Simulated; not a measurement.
# Ir: a trial structure relaxed

Where does Ir go from the start given, Hg type (P2_1/c, No. 14)?

Method: DFT PBE, scalar-relativistic, plane waves, PAW.

## (1) The system as given

The structure is monoclinic, space group P2_1/c (No. 14). The conventional cell has a = 4.528 Å, b = 4.921 Å, c = 4.916 Å, α = 90.00°, β = 114.40°, γ = 90.00°. Around Ir (site symmetry -1) lie 6 Ir at 2.47 to 2.71 Å. Around Ir (site symmetry 1) lie 8 Ir at 2.47 to 2.71 Å.

Coordinates:

```xyz
6
Lattice="4.5278 0.0000 0.0000 0.0000 4.9213 0.0000 -2.0309 0.0000 4.4772" Properties=species:S:1:pos:R:3 pbc="T T T"
Ir    0.0000    0.0000    0.0000
Ir   -1.0155    2.4607    2.2386
Ir    1.3861    1.7717    1.1865
Ir    2.1262    4.2323    1.0521
Ir    1.1107    3.1496    3.2907
Ir    0.3706    0.6890    3.4251
```

## (2) Probe: one point at the start

The input, input.yaml:

```yaml
crystal:
  lattice:
    - [4.5277522307, 0.0, 0.0]
    - [0.0, 4.9213139746, 0.0]
    - [-2.0309434788, 0.0, 4.4771913749]
  atoms:
    - { symbol: Ir, position: [0.0, 0.0, 0.0] }
    - { symbol: Ir, position: [0.0, 0.5, 0.5] }
    - { symbol: Ir, position: [0.425, 0.36, 0.265] }
    - { symbol: Ir, position: [0.575, 0.86, 0.235] }
    - { symbol: Ir, position: [0.575, 0.64, 0.735] }
    - { symbol: Ir, position: [0.425, 0.14, 0.765] }
basis:
  ecutwfc: 420
kpoints:
  mp_grid: { grid: [4, 4, 4] }
hamiltonian:
  xc: pbe
scf:
  occupations: { method: gaussian, width: 0.1 }
  lower_state_search: "off"
output:
  forces: true
  stress: true
  eigenvalues: true
```

Log (excerpt; [...] marks lines left out):

```text
[...]
SCF converged after 7 iterations
Free energy (F): -71606.535247 eV
[...]
E sigma→0 (E₀):  -71606.510806 eV
Entropy (-TS):   -0.048883 eV (-8.147 meV/atom)
Fermi energy:    20.897104 eV
[...]
--- Forces (eV/Å), atoms counted from 1 ---
  atom   1  Ir     0.00000000    -0.00000000     0.00000000
  atom   2  Ir     0.00000000    -0.00000000     0.00000000
  atom   3  Ir    -1.60781216    -0.10076216    -1.17735258
  atom   4  Ir     1.60781216    -0.10076216     1.17735258
  atom   5  Ir     1.60781216     0.10076216     1.17735258
  atom   6  Ir    -1.60781216     0.10076216    -1.17735258
[...]
--- Stress (GPa, compression-positive) ---
       13.029702      -0.000000      13.263085
       -0.000000      16.624745      -0.000000
       13.263085      -0.000000       6.652502
  P = ⅓ Tr σ = 12.1023 GPa (121.023 kbar)
--- Band table (eV; the first three rows and the last of 30) ---
[...]
```

Wall time 6.4 s (1 thread of an x86-64 CPU, shared host); peak memory 0.48 GiB.

The probe gives pressure 12.1 GPa, largest force 2.00 eV/Å, gap on this mesh none (metal). With stress or forces this large, a rough relaxation on a coarse mesh goes ahead of the careful one.

## (3) A loose first relaxation

input.yaml: that of step 2 with these lines changed.

```diff
@@ -25 +25,6 @@
   eigenvalues: true
+relax:
+  adjacent_minimum: "off"
+  f_tol: 0.04
+  max_steps: 70
+  cell: { stress_tol: 0.4 }
```

Log:

```text
Warning: RAYON_NUM_THREADS=1 ignored (pool sized by the plan → 1); use --threads N
Engine: dft, x86_64-unknown-linux-gnu
Pseudopotentials: kind: paw
Pseudopotential: Ir, paw, valence charge 17, recommended cutoff 420 eV (normal), Ir.paw
Functional definition: PBE
  parameter kappa = 0.804
  parameter beta = 0.06672455060314922
  exchange = pbe_x(kappa = kappa, mu = beta*pi^2/3)
  correlation = pbe_c(beta = beta)
Crystal: 6 atoms, lattice volume = 99.763 Å³
Basis set: ecut = 420 eV, 1941 PW (Γ), exchange–correlation on 64×72×72 points (8 copies of the dense FFT grid, shifted against one another)
Bands: 62, of which v1, the nominal top of the filled ones, is band 51 counted from 1 (50 counted from 0)
Symmetry: 4 space group operations
Space group: P21/c (ITA 14), of the structure as read, at distance tolerance 4.6e-5 Å
k-points: 30 of 64
Non-local potential: Ir, projectors of the file, l = 0: 3, l = 1: 2, l = 2: 2, l = 3: 1
PAW form: soft (Blöchl's): semilocal exchange-correlation on the pseudo side does not see the compensation charge
PAW one-centre angular grid: Ir, 590 points (default); XC on 64 Gauss nodes
Initial density: superposition of atomic densities (neutral atoms: chi_scale 0, normalization atom), corrected by the library's trained network
Initial wavefunctions: pseudopotential atomic-orbital guess
Functional: x = pbe(κ = 0.804, μ = 0.2195149727645171), c = pbe(β = 0.06672455060314922)
SCF iter   1: F=—  HF=-71606.539022 eV  |F-HF|=—  |Δ(HF+E_count)|=         —  Δρ=1.37e-2  dr2=6.82e-2  ethr=1.77e-3  ⟨swp⟩=5.6  Hψ=6452  notcnv=0  defer=13
preconditioner: auto → Kerker (q_TF=auto, 2.738 Å⁻¹)  [metal: Δε(μ)=0.046 eV  Ē_g=6.564 eV  σ=0.100 eV  W_gap=0.25  n_scr=26 (ndim 8)  ℏωp=27.3 eV  f_vac=0.000  D(μ)=9.54/eV (n_scr^D=128)]
SCF iter   2: F=—  HF=-71606.535109 eV  |F-HF|=—  |Δ(HF+E_count)|=   3.91e-3  Δρ=7.30e-3  dr2=1.96e-2  ethr=6.68e-5  ⟨swp⟩=1.5  Hψ=2199  notcnv=0  defer=13
SCF iter   3: F=—  HF=-71606.535160 eV  |F-HF|=—  |Δ(HF+E_count)|=   5.14e-5  Δρ=8.61e-4  dr2=4.53e-4  ethr=1.92e-5  ⟨swp⟩=2.6  Hψ=2813  notcnv=0  defer=13
SCF iter   4: F=—  HF=-71606.535264 eV  |F-HF|=—  |Δ(HF+E_count)|=   1.04e-4  Δρ=1.83e-4  dr2=3.45e-5  ethr=4.44e-7  ⟨swp⟩=2.2  Hψ=2551  notcnv=0  defer=13
SCF iter   5: F=—  HF=-71606.535247 eV  |F-HF|=—  |Δ(HF+E_count)|=   1.70e-5  Δρ=6.08e-5  dr2=3.68e-6  ethr=3.39e-8  ⟨swp⟩=2.3  Hψ=2448  notcnv=0  defer=13
SCF iter   6: F=—  HF=-71606.535247 eV  |F-HF|=—  |Δ(HF+E_count)|=   4.58e-7  Δρ=1.26e-5  dr2=1.31e-7  ethr=3.61e-9  ⟨swp⟩=2.0  Hψ=2382  notcnv=0  defer=13
SCF iter   7: F=-71606.535247 eV  HF=-71606.535247 eV  |F-HF|=1.03e-9  |Δ(HF+E_count)|=   9.69e-9  Δρ=2.78e-6  dr2=8.12e-9  ethr=9.80e-11  ⟨swp⟩=8.5  Hψ=6415  notcnv=0
SCF 1 converged in 7 iterations: F = -71606.535247 eV  dr2 = 8.12e-9
relax step   1: F+E_penalty+E_count = -71606.53524740 eV  Δ(F+E_penalty+E_count) = +0.000e0 eV  max|allowed force component| = 1.608e0 eV/Å  Δτ_max = 0.0000 Å  P = +12.102 GPa  Ω = 99.763 Å³  (7 SCF iters, dr2 threshold 1.00e-7 eV, accepted)
Crystal: 6 atoms, lattice volume = 103.777 Å³
Basis set: ecut = 420 eV, 2037 PW (Γ), exchange–correlation on 64×72×72 points (8 copies of the dense FFT grid, shifted against one another)
Initial density: handed on by an earlier stage of this run
Initial wavefunctions: those handed on with the density
iter 1 solved again at ethr=1.83e-4 eV; its pass at ethr=3.10e-3 eV (dr2=1.87e-1 eV) is discarded
SCF iter   1: F=—  HF=-71607.550210 eV  |F-HF|=—  |Δ(HF+E_count)|=         —  Δρ=1.83e-2  dr2=1.90e-1  ethr=1.83e-4  ⟨swp⟩=1.2  Hψ=8671  notcnv=0
preconditioner: auto → Kerker (q_TF=auto, 2.720 Å⁻¹)  [metal: Δε(μ)=0.030 eV  Ē_g=6.122 eV  σ=0.100 eV  W_gap=0.17  n_scr=30 (ndim 8)  ℏωp=26.8 eV  f_vac=0.000  D(μ)=9.79/eV (n_scr^D=122)]
SCF iter   2: F=—  HF=-71607.529459 eV  |F-HF|=—  |Δ(HF+E_count)|=   2.08e-2  Δρ=1.02e-2  dr2=6.82e-2  ethr=1.83e-4  ⟨swp⟩=1.0  Hψ=1860  notcnv=0
SCF iter   3: F=—  HF=-71607.518526 eV  |F-HF|=—  |Δ(HF+E_count)|=   1.09e-2  Δρ=1.25e-3  dr2=1.84e-3  ethr=6.68e-5  ⟨swp⟩=2.2  Hψ=3070  notcnv=0
SCF iter   4: F=—  HF=-71607.518260 eV  |F-HF|=—  |Δ(HF+E_count)|=   2.66e-4  Δρ=2.82e-4  dr2=1.04e-4  ethr=1.81e-6  ⟨swp⟩=2.0  Hψ=2547  notcnv=0
SCF iter   5: F=—  HF=-71607.518279 eV  |F-HF|=—  |Δ(HF+E_count)|=   1.88e-5  Δρ=7.78e-5  dr2=6.91e-6  ethr=1.02e-7  ⟨swp⟩=2.5  Hψ=2557  notcnv=0
SCF iter   6: F=-71607.518279 eV  HF=-71607.518279 eV  |F-HF|=5.40e-9  |Δ(HF+E_count)|=   6.05e-7  Δρ=2.03e-5  dr2=4.11e-7  ethr=5.88e-10  ⟨swp⟩=6.0  Hψ=6851  notcnv=0
SCF 2 converged in 6 iterations: F = -71607.518279 eV  dr2 = 4.11e-7
relax step   2: F+E_penalty+E_count = -71607.51827931 eV  Δ(F+E_penalty+E_count) = -9.830e-1 eV  max|allowed force component| = 6.017e-1 eV/Å  Δτ_max = 0.1442 Å  P = -8.148 GPa  Ω = 103.777 Å³  energy of the carried Pulay correction = -1.998e-3 eV  (6 SCF iters, dr2 threshold 6.00e-7 eV, accepted)
Crystal: 6 atoms, lattice volume = 98.686 Å³
Basis set: ecut = 420 eV, 1953 PW (Γ), exchange–correlation on 64×72×72 points (8 copies of the dense FFT grid, shifted against one another)
iter 1 solved again at ethr=9.31e-5 eV; its pass at ethr=3.10e-3 eV (dr2=9.50e-2 eV) is discarded
SCF iter   1: F=—  HF=-71608.464858 eV  |F-HF|=—  |Δ(HF+E_count)|=         —  Δρ=1.73e-2  dr2=9.44e-2  ethr=9.31e-5  ⟨swp⟩=1.8  Hψ=8671  notcnv=0
preconditioner: auto → Kerker (q_TF=auto, 2.743 Å⁻¹)  [metal: Δε(μ)=0.018 eV  Ē_g=6.407 eV  σ=0.100 eV  W_gap=0.10  n_scr=28 (ndim 8)  ℏωp=27.5 eV  f_vac=0.000  D(μ)=10.47/eV (n_scr^D=136)]
SCF iter   2: F=—  HF=-71608.456794 eV  |F-HF|=—  |Δ(HF+E_count)|=   8.06e-3  Δρ=9.33e-3  dr2=3.05e-2  ethr=9.26e-5  ⟨swp⟩=1.0  Hψ=1860  notcnv=0
SCF iter   3: F=—  HF=-71608.455232 eV  |F-HF|=—  |Δ(HF+E_count)|=   1.56e-3  Δρ=1.12e-3  dr2=9.73e-4  ethr=2.99e-5  ⟨swp⟩=2.0  Hψ=3117  notcnv=0
SCF iter   4: F=—  HF=-71608.455201 eV  |F-HF|=—  |Δ(HF+E_count)|=   3.09e-5  Δρ=1.94e-4  dr2=3.67e-5  ethr=9.54e-7  ⟨swp⟩=2.2  Hψ=2693  notcnv=0
SCF iter   5: F=—  HF=-71608.455169 eV  |F-HF|=—  |Δ(HF+E_count)|=   3.28e-5  Δρ=4.76e-5  dr2=2.48e-6  ethr=3.60e-8  ⟨swp⟩=2.4  Hψ=2630  notcnv=0
SCF iter   6: F=-71608.455168 eV  HF=-71608.455168 eV  |F-HF|=8.52e-8  |Δ(HF+E_count)|=   3.30e-8  Δρ=1.18e-5  dr2=1.98e-7  ethr=5.88e-10  ⟨swp⟩=5.2  Hψ=6822  notcnv=0
SCF 3 converged in 6 iterations: F = -71608.455168 eV  dr2 = 1.98e-7
relax step   3: F+E_penalty+E_count = -71608.45516841 eV  Δ(F+E_penalty+E_count) = -9.369e-1 eV  max|allowed force component| = 7.622e-1 eV/Å  Δτ_max = 0.1626 Å  P = -6.354 GPa  Ω = 98.686 Å³  energy of the carried Pulay correction = +5.497e-4 eV  (6 SCF iters, dr2 threshold 6.00e-7 eV, accepted)
[... from here on, the SCF cycles and remarks between the steps are left out ...]
relax step   4: F+E_penalty+E_count = -71609.21745343 eV  Δ(F+E_penalty+E_count) = -7.623e-1 eV  max|allowed force component| = 5.148e-1 eV/Å  Δτ_max = 0.1357 Å  P = -2.062 GPa  Ω = 94.303 Å³  energy of the carried Pulay correction = +2.851e-3 eV  (6 SCF iters, dr2 threshold 6.00e-7 eV, accepted)
relax step   5: F+E_penalty+E_count = -71609.59538904 eV  Δ(F+E_penalty+E_count) = -3.779e-1 eV  max|allowed force component| = 1.246e-1 eV/Å  Δτ_max = 0.0876 Å  P = +0.071 GPa  Ω = 91.976 Å³  energy of the carried Pulay correction = +4.115e-3 eV  (6 SCF iters, dr2 threshold 6.00e-7 eV, accepted)
relax step   6: F+E_penalty+E_count = -71609.63062869 eV  Δ(F+E_penalty+E_count) = -3.524e-2 eV  max|allowed force component| = 5.061e-2 eV/Å  Δτ_max = 0.0562 Å  P = -0.970 GPa  Ω = 91.645 Å³  energy of the carried Pulay correction = +4.297e-3 eV  (6 SCF iters, dr2 threshold 6.00e-7 eV, accepted)
relax step   7: F+E_penalty+E_count = -71609.82274409 eV  Δ(F+E_penalty+E_count) = -1.921e-1 eV  max|allowed force component| = 4.282e-1 eV/Å  Δτ_max = 0.1960 Å  P = +4.001 GPa  Ω = 88.851 Å³  energy of the carried Pulay correction = +5.862e-3 eV  (6 SCF iters, dr2 threshold 6.00e-7 eV, accepted)
relax step   8: F+E_penalty+E_count = -71609.45661440 eV  Δ(F+E_penalty+E_count) = +3.661e-1 eV  max|allowed force component| = 1.569e0 eV/Å  Δτ_max = 0.1914 Å  P = +11.381 GPa  Ω = 87.856 Å³  energy of the carried Pulay correction = +6.431e-3 eV  (6 SCF iters, dr2 threshold 6.00e-7 eV, rejected (line search))
relax step   9: F+E_penalty+E_count = -71609.97602737 eV  Δ(F+E_penalty+E_count) = -1.533e-1 eV  max|allowed force component| = 1.549e-1 eV/Å  Δτ_max = 0.0957 Å  P = -2.594 GPa  Ω = 90.497 Å³  energy of the carried Pulay correction = +4.935e-3 eV  (7 SCF iters, accepted)
relax step  10: F+E_penalty+E_count = -71609.99898544 eV  Δ(F+E_penalty+E_count) = -2.296e-2 eV  max|allowed force component| = 2.658e-2 eV/Å  Δτ_max = 0.0436 Å  P = +0.424 GPa  Ω = 89.731 Å³  energy of the carried Pulay correction = +5.364e-3 eV  (6 SCF iters, dr2 threshold 6.00e-7 eV, accepted)
relax step  11: F+E_penalty+E_count = -71609.99981982 eV  Δ(F+E_penalty+E_count) = -8.344e-4 eV  max|allowed force component| = 1.115e-2 eV/Å  Δτ_max = 0.0074 Å  P = +0.017 GPa  Ω = 89.795 Å³  energy of the carried Pulay correction = +5.328e-3 eV  (6 SCF iters, dr2 threshold 6.00e-7 eV, accepted)
relax step  12: F+E_penalty+E_count = -71610.00006448 eV  Δ(F+E_penalty+E_count) = -2.447e-4 eV  max|allowed force component| = 1.350e-3 eV/Å  Δτ_max = 0.0016 Å  P = +0.014 GPa  Ω = 89.814 Å³  energy of the carried Pulay correction = +5.318e-3 eV  (6 SCF iters, dr2 threshold 6.00e-7 eV, accepted)
Basis set: ecut = 420 eV, 1765 PW (Γ), exchange–correlation on 64×64×64 points (8 copies of the dense FFT grid, shifted against one another)
Initial wavefunctions: pseudopotential atomic-orbital guess (no wavefunctions were taken with the density)
iter 1 solved again at ethr=6.67e-8 eV; its pass at ethr=3.10e-3 eV (dr2=6.80e-5 eV) is discarded
SCF iter   1: F=—  HF=-71609.994158 eV  |F-HF|=—  |Δ(HF+E_count)|=         —  Δρ=4.92e-4  dr2=2.69e-5  ethr=6.67e-8  ⟨swp⟩=3.0  Hψ=10287  notcnv=0
preconditioner: auto → Kerker (q_TF=auto, 2.787 Å⁻¹)  [metal: Δε(μ)=0.060 eV  Ē_g=6.963 eV  σ=0.100 eV  W_gap=0.32  n_scr=28 (ndim 8)  ℏωp=28.8 eV  f_vac=0.000  D(μ)=6.84/eV (n_scr^D=70)]
SCF iter   2: F=—  HF=-71609.994150 eV  |F-HF|=—  |Δ(HF+E_count)|=   7.18e-6  Δρ=2.52e-4  dr2=6.63e-6  ethr=2.64e-8  ⟨swp⟩=1.0  Hψ=1860  notcnv=0
SCF iter   3: F=—  HF=-71609.994163 eV  |F-HF|=—  |Δ(HF+E_count)|=   1.26e-5  Δρ=1.72e-5  dr2=6.08e-8  ethr=6.50e-9  ⟨swp⟩=2.5  Hψ=3234  notcnv=0
iter 4 did not close the SCF: its close was put off for the readings that it lacked (scf_convergence_deferred on its scf_iter line)
SCF iter   4: F=-71609.994163 eV  HF=-71609.994163 eV  |F-HF|=1.75e-10  |Δ(HF+E_count)|=   4.87e-8  Δρ=1.75e-6  dr2=9.70e-10  ethr=5.96e-11  ⟨swp⟩=2.2  Hψ=2793  notcnv=0
iter 5 did not close the SCF: its close was put off for the readings that it lacked (scf_convergence_deferred on its scf_iter line)
SCF iter   5: F=-71609.994163 eV  HF=-71609.994163 eV  |F-HF|=5.82e-11  |Δ(HF+E_count)|=  2.91e-10  Δρ=2.33e-7  dr2=4.30e-11  ethr=1.00e-12  ⟨swp⟩=2.6  Hψ=3194  notcnv=0
SCF iter   6: F=-71609.994163 eV  HF=-71609.994163 eV  |F-HF|=1.46e-11  |Δ(HF+E_count)|=  1.46e-11  Δρ=6.53e-8  dr2=2.57e-12  ethr=1.00e-12  ⟨swp⟩=1.2  Hψ=3882  notcnv=0
SCF 13 converged in 6 iterations: F = -71609.994163 eV  dr2 = 2.57e-12
relax step  13: F+E_penalty+E_count = -71609.99416305 eV  Δ(F+E_penalty+E_count) = +5.901e-3 eV  max|allowed force component| = 1.350e-3 eV/Å  Δτ_max = 0.0000 Å  P = +0.025 GPa  Ω = 89.814 Å³  stress off target by 4.61e-2 GPa  SCF on the basis re-selected at this cell (its energy is not comparable with the rows above)  (6 SCF iters)
basis re-selected at this cell: Δ(F+E_penalty+E_count) = +5.901e-3 eV, ΔP = +0.011 GPa vs the last step (what re-selecting the basis moved, of the pressure what is left beyond the Pulay correction that the steps carried, after the strain that the cell walked since its last selection, with what the two solves' SCF thresholds leave and, on support functions, any second-order correction that the steps lacked; it is no measure of the basis error at this ecutwfc). The dense FFT grid was sized anew with the basis: this SCF ran on 32×32×32 points, the steps before it on 32×36×36, so part of this shift can come from that change (see relax.cell in the input reference). This SCF's stress stands 4.61e-2 GPa from its target on what of the cell is left free (relax.cell.stress_tol is 4.00e-1 GPa) and its largest allowed force component is 1.35e-3 eV/Å (relax.f_tol is 4.00e-2 eV/Å): within both
SCF converged after 6 iterations
Free energy (F): -71609.994163 eV
Harris-Foulkes:  -71609.994163 eV  (|F-HF|=1.46e-11)
Internal energy: -71609.959957 eV  (E = F + TS)
E sigma→0 (E₀):  -71609.977060 eV
Entropy (-TS):   -0.034206 eV (-5.701 meV/atom)
Fermi energy:    23.638021 eV
--- Per-component energies (eV) ---
  E_band       = -646.587545
  E_kinetic    = 3734.479541
  E_local      = -6852.116744  (includes V_loc(G=0)·N_el)
  E_nonlocal   = 437.962655
  E_hartree    = 2611.079568
  E_xc         = -1605.238469
  E_vxc        = -1797.059829  (∫ρ·V_xc dr)
  E_paw        = -55340.941901  (= ΣΔE_a)
  E_vpaw       = -1392.012544  (= ΣTr[D̂ρ^β])
  E_aug_tail   = 0.000347  (compensation charges beyond the density's cutoff)
  E_ewald      = -14595.184953
  E_smearing   = -0.034206  (= −TS)
  E_closure    = 0.000000  (closes the sum)
  Σ components = -71609.994163   (vs F -71609.994163, Δ=0.00e0)
--- Forces (eV/Å), atoms counted from 1 ---
  atom   1  Ir     0.00000000     0.00000000    -0.00000000
  atom   2  Ir     0.00000000     0.00000000     0.00000000
  atom   3  Ir    -0.00135046     0.00058350    -0.00077003
  atom   4  Ir     0.00135046     0.00058350     0.00077003
  atom   5  Ir     0.00135046    -0.00058350     0.00077003
  atom   6  Ir    -0.00135046    -0.00058350    -0.00077003
  max |Σ_I F_I| component: 4.34e-19 eV/Å
--- Stress (GPa, compression-positive) ---
        0.036432       0.000000       0.020430
        0.000000       0.034888       0.000000
        0.020431       0.000000       0.002824
  P = ⅓ Tr σ = 0.0247 GPa (0.247 kbar)
--- Band table (eV; the first three rows and the last of 30) ---
  k-point 0: bands = ["-68.5905", "-68.5461", "-68.5240", "-68.5239", "-68.5043", "-68.5042", "-25.7836", "-25.7831", "-25.7132", "-25.7127", "-25.7110", "-25.5000", "-25.4998", "-25.4331", "-25.4330", "-25.4262", "-25.4260", "-25.3235", "-25.1950", "-25.1675", "-25.1673", "-25.0794", "-25.0752", "-25.0313", "13.5184", "16.2781", "18.7131", "18.7143", "19.0246", "19.0987", "19.1000", "19.1143", "19.1148", "19.3251", "19.3252", "19.4972", "19.4973", "20.7600", "20.7609", "20.8290", "21.0221", "21.0225", "21.0264", "21.0268", "21.6832", "21.6988", "22.8424", "22.9230", "22.9812", "22.9822", "23.2280", "23.2282", "23.8351", "23.8365", "24.4228", "25.5994", "29.2506", "29.2516", "29.7684", "29.7704", "30.1786", "30.9999"]
  k-point 1: bands = ["-68.5808", "-68.5384", "-68.5361", "-68.5203", "-68.5104", "-68.5071", "-25.8691", "-25.8367", "-25.7000", "-25.6804", "-25.6418", "-25.5121", "-25.4456", "-25.4027", "-25.3830", "-25.3692", "-25.3452", "-25.3057", "-25.2671", "-25.2381", "-25.1588", "-25.1156", "-25.1128", "-25.0789", "14.2915", "16.9559", "18.0831", "18.1566", "18.2680", "18.4810", "18.7759", "18.8216", "19.1234", "19.2088", "19.2678", "19.6391", "20.0149", "20.3143", "20.5067", "20.6655", "20.7079", "20.7788", "21.1503", "21.3466", "21.5506", "22.1461", "22.1527", "22.1759", "23.2889", "23.2911", "24.0910", "24.1281", "24.2133", "24.2897", "25.0971", "26.8618", "27.1651", "28.9281", "29.0709", "30.0255", "31.6495", "32.3268"]
  k-point 2: bands = ["-68.5582", "-68.5582", "-68.5212", "-68.5212", "-68.5173", "-68.5173", "-25.8993", "-25.8993", "-25.6033", "-25.6033", "-25.5504", "-25.5504", "-25.4844", "-25.4844", "-25.3075", "-25.3075", "-25.2915", "-25.2915", "-25.2702", "-25.2702", "-25.2408", "-25.2408", "-25.0851", "-25.0851", "16.1873", "16.1873", "17.4539", "17.4539", "18.2548", "18.2548", "18.8481", "18.8481", "18.8534", "18.8534", "19.1295", "19.1295", "19.8432", "19.8432", "20.4821", "20.4821", "20.5992", "20.5992", "21.2271", "21.2271", "22.5920", "22.5920", "23.4536", "23.4536", "23.6109", "23.6109", "23.8064", "23.8064", "24.0456", "24.0456", "25.4470", "25.4470", "27.8869", "27.8869", "29.8483", "29.8483", "30.0395", "30.0395"]
  k-point 29: bands = ["-68.5398", "-68.5398", "-68.5396", "-68.5396", "-68.5173", "-68.5173", "-25.9505", "-25.9505", "-25.5531", "-25.5531", "-25.5530", "-25.5530", "-25.3238", "-25.3238", "-25.3237", "-25.3237", "-25.2835", "-25.2835", "-25.2685", "-25.2685", "-25.2684", "-25.2684", "-25.2090", "-25.2090", "16.6877", "16.6877", "17.5308", "17.5308", "17.5309", "17.5309", "17.9659", "17.9659", "19.1616", "19.1616", "19.1619", "19.1619", "19.7483", "19.7483", "19.7491", "19.7491", "22.4998", "22.4998", "22.4998", "22.4998", "22.8997", "22.8997", "24.0381", "24.0381", "24.0385", "24.0385", "24.0827", "24.0827", "24.0831", "24.0831", "24.6490", "24.6490", "25.4374", "25.4374", "25.5029", "25.5029", "32.5881", "32.5881"]
--- Relaxed structure (12 steps of the walk, 11 accepted, 1 SCFs on fresh bases) ---
  F+E_penalty+E_count = -71609.99416305 eV   max|allowed force component| = 1.350e-3 eV/Å   (the final SCF, on the basis selected at the relaxed cell)
  cell:  # Å, volume = 89.8137 Å³
    - [4.635719256300454, 4.143513828106125e-17, -0.18660727332263263]
    - [4.503676762156758e-17, 4.745194105712062, 9.441563010467504e-17]
    - [-2.2638960228969864, 6.730920176253739e-17, 4.174057678923631]
  atoms:
    - { symbol: Ir, position: [3.4759200367713956e-19, 2.3499462202304803e-19, 7.749159375683613e-19] }
    - { symbol: Ir, position: [2.7755575615628914e-17, 0.5, 0.5] }
    - { symbol: Ir, position: [0.3333637002534958, 0.499971755462265, 0.16668259474814126] }
    - { symbol: Ir, position: [0.6666362997465042, 0.9999717554622649, 0.3333174052518588] }
    - { symbol: Ir, position: [0.6666362997465043, 0.500028244537735, 0.8333174052518589] }
    - { symbol: Ir, position: [0.33336370025349576, 2.8244537734979584e-5, 0.6666825947481412] }
```

Wall time 1.7 min (1 thread of an x86-64 CPU, shared host); peak memory 0.47 GiB.

The steps of the relaxation:

```csv
step,energy from step 1 (eV/cell),largest force component (eV/Å),pressure (GPa),volume (Å³)
1,0.0000,1.6078,12.10,99.76
2,-0.9830,0.6017,-8.15,103.78
3,-1.9199,0.7622,-6.35,98.69
4,-2.6822,0.5148,-2.06,94.30
5,-3.0601,0.1246,0.07,91.98
6,-3.0954,0.0506,-0.97,91.65
7,-3.2875,0.4282,4.00,88.85
8,-2.9214,1.5695,11.38,87.86
9,-3.4408,0.1549,-2.59,90.50
10,-3.4637,0.0266,0.42,89.73
11,-3.4646,0.0111,0.02,89.79
12,-3.4648,0.0013,0.01,89.81
13,-3.4589,0.0014,0.02,89.81
```

Step 1 is the start. Step 13 repeats the geometry before it on a plane-wave basis chosen anew for that cell, so its energy need not be comparable with the rows above. The walk judges its steps with a correction for the finite basis (Pulay term) that this column leaves out, so accepted steps can climb here and lower ones be refused.

|  | before | after | change |
| --- | --- | --- | --- |
| a (Å) | 4.528 | 4.639 | +2.5 % |
| b (Å) | 4.921 | 4.745 | -3.6 % |
| c (Å) | 4.916 | 4.748 | -3.4 % |
| β (°) | 114.40 | 120.78 | +5.6 % |
| volume (Å³/atom) | 16.63 | 14.97 | -10.0 % |
| shortest distance (Å) | 2.470 | 2.657 | +7.6 % |
| space group (0.01 Å) | P2_1/c | I4/mmm | changed |

(Continued in part 2 of 2.)
